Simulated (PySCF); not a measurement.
# PdSI2: quintet, from a trigonal pyramidal start

Aim: relax PdSI2 as a quintet from a hand-made trigonal pyramidal geometry, check by its vibrations whether the end is a minimum, and collect its spectrum and constants.

Program: PySCF 2.14.0. Level of theory: B3LYP, basis Pd def2-SVP with ECP28, S def2-SVP, I def2-SVP with ECP28, scalar-relativistic core potentials, no spin–orbit coupling, density fitting. These are calculated values, not measurements.

### Step 1. Where the work starts

4 atoms, charge 0, spin multiplicity 5.

Bond lengths: Pd1–S2 2.110 Å, Pd1–I3 2.530 Å, Pd1–I4 2.530 Å. Angles: S2–Pd1–I3 99.8°, S2–Pd1–I4 99.8°, I3–Pd1–I4 99.8°.

```xyz
4
charge 0 multiplicity 5
Pd    0.0000    0.0000    0.0000
S    -0.9315   -1.6134    0.9906
I     2.2339    0.0000    1.1878
I    -1.1169    1.9346    1.1878
```

### Step 2. The SCF at the typed geometry

One driver script runs all steps and calls PySCF; scf.py shows how it sets up the SCF of each step. The optimiser is the driver's own. After this first run the driver tries any further starts and a stability analysis.

scf.py reads:

```python
from pyscf import gto, scf, dft
mol = gto.M(atom='''
Pd     0.000000     0.000000     0.000000
S     -0.931500    -1.613400     0.990600
I      2.233900     0.000000     1.187800
I     -1.116900     1.934600     1.187800''',
    basis={'Pd': 'def2-SVP', 'S': 'def2-SVP', 'I': 'def2-SVP'},
    ecp={'Pd': 'def2-SVP', 'I': 'def2-SVP'},
    charge=0, spin=4)
mf = dft.UKS(mol, xc='B3LYP')
mf.grids.atom_grid = (50, 194)
aux = {'Pd': 'def2-universal-JKFIT', 'S': 'def2-universal-JKFIT', 'I': 'def2-universal-JKFIT'}
mf = mf.density_fit(auxbasis=aux)
mf.conv_tol = 1e-08
mf.diis_space = 10
mf.max_cycle = 60
mf.init_guess = 'huckel'
mf.verbose = 4
mf.kernel()
```

Launch:

```
$ OMP_NUM_THREADS=2 python axn.py task.json out
```

What it wrote:

```text
init E= -1121.13262827111
[... the frontier-level lines of each cycle are left out ...]
cycle= 1 E= -1119.83958264545  delta_E= 1.29  |g|=  1.6  |ddm|= 3.17
cycle= 2 E= -1097.81172679568  delta_E=   22  |g|= 4.29  |ddm|= 13.1
cycle= 3 E= -1121.09626398502  delta_E= -23.3  |g|= 0.84  |ddm|= 12.7
cycle= 4 E= -1120.46369124185  delta_E= 0.633  |g|= 1.14  |ddm|= 2.46
cycle= 5 E= -1121.54683111459  delta_E= -1.08  |g|= 0.213  |ddm|= 2.04
cycle= 6 E= -1121.57857777361  delta_E= -0.0317  |g|= 0.145  |ddm|= 0.493
cycle= 7 E= -1121.58884038532  delta_E= -0.0103  |g|= 0.0455  |ddm|= 0.157
cycle= 8 E= -1121.58939870966  delta_E= -0.000558  |g|= 0.0322  |ddm|= 0.0676
cycle= 9 E= -1121.58986299361  delta_E= -0.000464  |g|= 0.0137  |ddm|= 0.0579
cycle= 10 E= -1121.59000208665  delta_E= -0.000139  |g|= 0.00278  |ddm|= 0.0278
cycle= 11 E= -1121.59000902015  delta_E= -6.93e-06  |g|= 0.000704  |ddm|= 0.00622
cycle= 12 E= -1121.5900096912  delta_E= -6.71e-07  |g|= 0.000522  |ddm|= 0.00227
cycle= 13 E= -1121.59001025031  delta_E= -5.59e-07  |g|= 0.000111  |ddm|= 0.00284
cycle= 14 E= -1121.59001030517  delta_E= -5.49e-08  |g|= 8.31e-05  |ddm|= 0.000899
cycle= 15 E= -1121.5900103327  delta_E= -2.75e-08  |g|= 5.79e-05  |ddm|= 0.000755
cycle= 16 E= -1121.59001034319  delta_E= -1.05e-08  |g|= 1.57e-05  |ddm|= 0.00054
cycle= 17 E= -1121.5900103452  delta_E= -2.01e-09  |g|= 6.93e-06  |ddm|= 0.000255
Extra cycle  E= -1121.59001034536  delta_E= -1.52e-10  |g|= 1.22e-05  |ddm|= 5.35e-05
converged SCF energy = -1121.59001034536  <S^2> = 6.0101877  2S+1 = 5.0040734
```

This step, with its further starts and checks, ran for 35 s (2 threads of Arm Neoverse V2, shared host).

The starts that the driver tried:

```csv
start,energy (Eh)
the minimal-basis guess,-1121.590010
a thermally smeared density,-1121.590010
a smeared PBE density,-1121.590010
```

No lower solution of this spin turned up from the other starts or in the test of internal stability.

### Step 3. Relaxation: trigonal pyramidal start, quintet

The program finds Cs symmetry in the start, which this walk keeps.

Changes to scf.py since step 2:

```diff
@@ -3,4 +3,4 @@
-Pd     0.000000     0.000000     0.000000
-S     -0.931500    -1.613400     0.990600
-I      2.233900     0.000000     1.187800
-I     -1.116900     1.934600     1.187800''',
+Pd    -0.285859    -0.495112    -0.850546
+S     -1.217365    -2.108509     0.140054
+I      1.948024    -0.495109     0.337251
+I     -1.402770     1.439501     0.337257''',
@@ -17 +16,0 @@
-mf.init_guess = 'huckel'
```

Steps of the walk:

```
step   energy (Eh)  change (kJ/mol)  largest symmetric gradient (Eh/bohr)
   0  -1121.590010             0.00                               0.03811
   1  -1121.600150           -26.62                               0.01568
   2  -1121.605202           -39.89                               0.00743
   3  -1121.607530           -46.00                               0.01235
   4  -1121.609106           -50.14                               0.01378
   5  -1121.610592           -54.04                               0.01184
   6  -1121.612535           -59.14                               0.00615
   7  -1121.613668           -62.11                               0.00486
   8  -1121.614033           -63.07                               0.00233
   9  -1121.614505           -64.31                               0.00233
  10  -1121.614940           -65.45                               0.01142
  11  -1121.615403           -66.67                               0.00411
  12  -1121.615693           -67.43                               0.00393
  13  -1121.615805           -67.73                               0.00268
  14  -1121.615878           -67.92                               0.00038
  15  -1121.615886           -67.94                               0.00056
  16  -1121.615894           -67.96                               0.00066
  17  -1121.615903           -67.98                               0.00042
  18  -1121.615905           -67.99                               0.00012
```

The walk took 2.4 min.

After 18 steps and 68.0 kJ/mol it ends at Cs: Pd–I 2.618 Å (×2), Pd–S 2.212 Å; I–Pd–I 134.7°, I–Pd–S 112.6° (×2).

### Step 4. What came out

| quantity | value |
| --- | --- |
| relaxations | 1 |
| converged | 1 |
| saddle points found | 0 |
| minima found | 0 |

What this shows: No minimum was confirmed: the lowest point reached has no frequency check without an imaginary mode. No equilibrium property of the molecule follows from this session.
